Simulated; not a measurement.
# SiGeHF (singlet): trial inputs and their diagnosis at distance Ge2–Si3 = 1.848 Å

2 inputs are run for SiGeHF (singlet) as typed; the log has to tell whether the result can be used and what must change.

The runs use an electronic-structure code, Gaussian basis; the settings change from run to run.

50 further runs of the same task are left out: 2 for a mislabelled method, 1 for a known fault of the program, 44 that didn't finish, 3 set aside as unsound or not needed.

### 1 The system

The geometry derives from a PBE0/def2-TZVP stationary point (not a proven minimum). One bond is set to the value named and the two fragments are kept rigid. No spin-orbit coupling is included. 

4 atoms, charge 0, spin multiplicity 1.

Atoms are counted from 1 here; the program's logs count them from 0.

Bond lengths: F1–Si3 1.604 Å, Ge2–Si3 1.848 Å, Si3–H4 1.490 Å. Angles: F1–Si3–Ge2 127.1°, F1–Si3–H4 107.5°, Ge2–Si3–H4 125.4°.

### 2 Try 1

File in.yaml:

```yaml
crystal:
  periodic: [false, false, false]
  atoms:
    - {symbol: F, position_ang: [0.000000, -0.628258, -2.115931]}
    - {symbol: Ge, position_ang: [0.000000, -0.015200, 0.915706]}
    - {symbol: Si, position_ang: [0.000000, 0.400468, -0.884940]}
    - {symbol: H, position_ang: [0.000000, 1.778571, -1.452071]}
basis:
  gaussian: {orbitals: def2-mTZVP}
correlation: {method: fic_mrcisd_q, electrons: outside_noble_gas, active_space: {window: {electrons: 2, orbitals: 2}, states: [{multiplicity: 1, weights: [-1, 1]}]}}
```

The run is started by

```
$ dft run in.yaml --threads 1 --pin off --events-out ev --progress --plain --max-ram 2393MiB
```

What it wrote:

```text
Error: set 0 asks for 2 states and needs as many positive weights; it has [-1.0, 1.0]
```

It took 0.03 s on 1 thread of Arm Neoverse V1, shared host.

What is wrong: The run was refused. The list of states asked for (weights, spin or count) can't be met. Cure: mend what the message names.

### 3 Try 2

File in.yaml:

```yaml
crystal:
  periodic: [false, false, false]
  atoms:
    - {symbol: F, position_ang: [0.000000, -0.628258, -2.115931]}
    - {symbol: Ge, position_ang: [0.000000, -0.015200, 0.915706]}
    - {symbol: Si, position_ang: [0.000000, 0.400468, -0.884940]}
    - {symbol: H, position_ang: [0.000000, 1.778571, -1.452071]}
basis:
  gaussian: {orbitals: cc-pVDZ}
correlation: {method: fic_mrcisd_q, electrons: outside_noble_gas, active_space: {window: {electrons: 2, orbitals: 2}}}
magnetization: {spin_polarized: true, initial_magnetization: 0}
```

The command is unchanged.

What it wrote:

```text
Error: invalid value for `correlation.active_space`: it starts from restricted Hartree–Fock orbitals; set hamiltonian.xc: hf without magnetization.spin_polarized
```

It took 0.03 s on 1 thread of Arm Neoverse V1, shared host.

What is wrong: The run was refused. An active space is asked on unrestricted orbitals. To mend it, drop spin_polarized: true.

### 4 How the runs ended

| try | level | ended | cause | time |
| --- | --- | --- | --- | --- |
| 1 | MRCISD+Q(2,2)/def2-mTZVP | refused | the list of states asked for (weights, spin or count) can't be met | 0.03 s |
| 2 | MRCISD+Q(2,2)/cc-pVDZ | refused | an active space is asked on unrestricted orbitals | 0.03 s |

2 refused.
